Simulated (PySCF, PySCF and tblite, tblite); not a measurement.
# C₇H₁₂F+: a path driven as a shift of bonds, and NMR exchange

One table from this session's results is given with a row withheld; the runs are named, their logs left out.

Programs: PySCF 2.14.0 with density-fitted response routines of our own, and tblite 0.8.0. All values are computed, except where a source is named. Atoms count from 0 throughout.

## The starting structure

20 atoms, charge 1, multiplicity 1; geometry from: force field or distance geometry start.

Bonds of the start (Å): C1–C2 1.47, C1–H8 1.10, C1–H9 1.08, C2–C3 1.51, C2–C7 1.50, C3–C4 1.53, C3–H10 1.10, C3–H11 1.08, C4–C5 1.54, C4–H12 1.10, C4–H13 1.09, C5–C6 1.53, C5–H14 1.09, C5–H15 1.09, C6–C7 1.53, C6–H16 1.09, C6–H17 1.11, C7–H18 1.10, C7–H19 1.09, F0–C1 1.37.

Set-up of the first run:

Job settings and geometry (Å):

```
{"job": {"xc": "GFN2-xTB", "basis": "xTB", "kind": "relax"}, "charge": 1, "multiplicity": 1}
F      2.658000    -1.834700     0.362400
C      2.396800    -0.490800     0.394100
C      0.958200    -0.225100     0.210400
C      0.426700     1.147000     0.552000
C     -1.088200     1.136800     0.767700
C     -1.820900     0.457500    -0.399100
C     -1.308500    -0.965400    -0.600100
C      0.207300    -1.009800    -0.819600
H      2.747400    -0.132800     1.377600
H      2.991000    -0.020400    -0.377400
H      0.903100     1.501300     1.475200
H      0.688000     1.835300    -0.240500
H     -1.448900     2.170700     0.876500
H     -1.327600     0.619500     1.693700
H     -2.895900     0.450100    -0.192200
H     -1.671900     1.036700    -1.305100
H     -1.821500    -1.423300    -1.446200
H     -1.564900    -1.574600     0.286400
H      0.526100    -2.057400    -0.808300
H      0.440500    -0.610000    -1.810400
```

Command:

```console
$ OMP_NUM_THREADS=1 python ens_run.py task.json out
```

The driver reads the study from task.json and runs its stages one after another.

Among the steps run: GFN2-xTB relaxation, start minimum; Relaxed scan, to the middle; Relaxed scan, from the middle, back; Relaxed scan, from the middle, on; Nudged elastic band, leg 1; Saddle search, leg 1; DFT refinement, start: PBE0-D3(BJ)/def2-SVP; DFT refinement, end: PBE0-D3(BJ)/def2-SVP; Shieldings, start: CAM-B3LYP/pcSseg-1 in methanol; Shieldings, saddle of leg 1: CAM-B3LYP/pcSseg-1 in methanol; Shieldings, end: CAM-B3LYP/pcSseg-1 in methanol; Kinetics and line shapes; Shieldings, start: OPBE/pcSseg-1 in methanol; Single-point energy, saddle of leg 1: OPBE/pcSseg-1 in methanol; Shieldings, end: OPBE/pcSseg-1 in methanol; Second level: OPBE/pcSseg-1 + D3(BJ), IEF-PCM methanol.

One of the session's tables, all rows but one given; the rest of the session is left out.

It belongs to the step «Second level: OPBE/pcSseg-1 + D3(BJ), IEF-PCM methanol». Barriers by level (kcal/mol; entropies in cal/(mol K)). Zero-point and thermal terms come from xTB in every row. ΔG‡ leaves symmetry out; the rate counts one path; effective ΔG‡, where given, is the barrier that would give that rate by Eyring's equation alone:

```
                                        level    ΔE‡  with zero-point    ΔH‡  ΔG‡ (298 K)  ΔE of reaction
                                     GFN2-xTB  13.71            13.81  13.27        14.42            9.58
                         PBE0-D3(BJ)/def2-SVP  12.15            12.25  11.71        12.86            9.81
CAM-B3LYP/pcSseg-1 + D3(BJ), IEF-PCM methanol  13.34            13.45  12.90        14.05            4.76
     OPBE/pcSseg-1 + D3(BJ), IEF-PCM methanol      ?                ?      ?            ?               ?
```

Q: Estimate the row for OPBE/pcSseg-1 + D3(BJ), IEF-PCM methanol from the others.

The run gave: ΔE‡: 7.87; with zero-point: 7.98; ΔH‡: 7.44; ΔG‡ (298 K): 8.58; ΔE of reaction: 6.00. In the column «ΔE‡» it is the lowest.

Cost (inputs of 20 atoms), wall time on one thread of Arm Neoverse V2: OPBE/pcSseg-1 NMR shielding in PySCF (2 runs), 23 to 24 s each; CAM-B3LYP/pcSseg-1 NMR shielding in PySCF (3 runs), 36 to 40 s each. The hosts were shared with other jobs, which can slow a run.
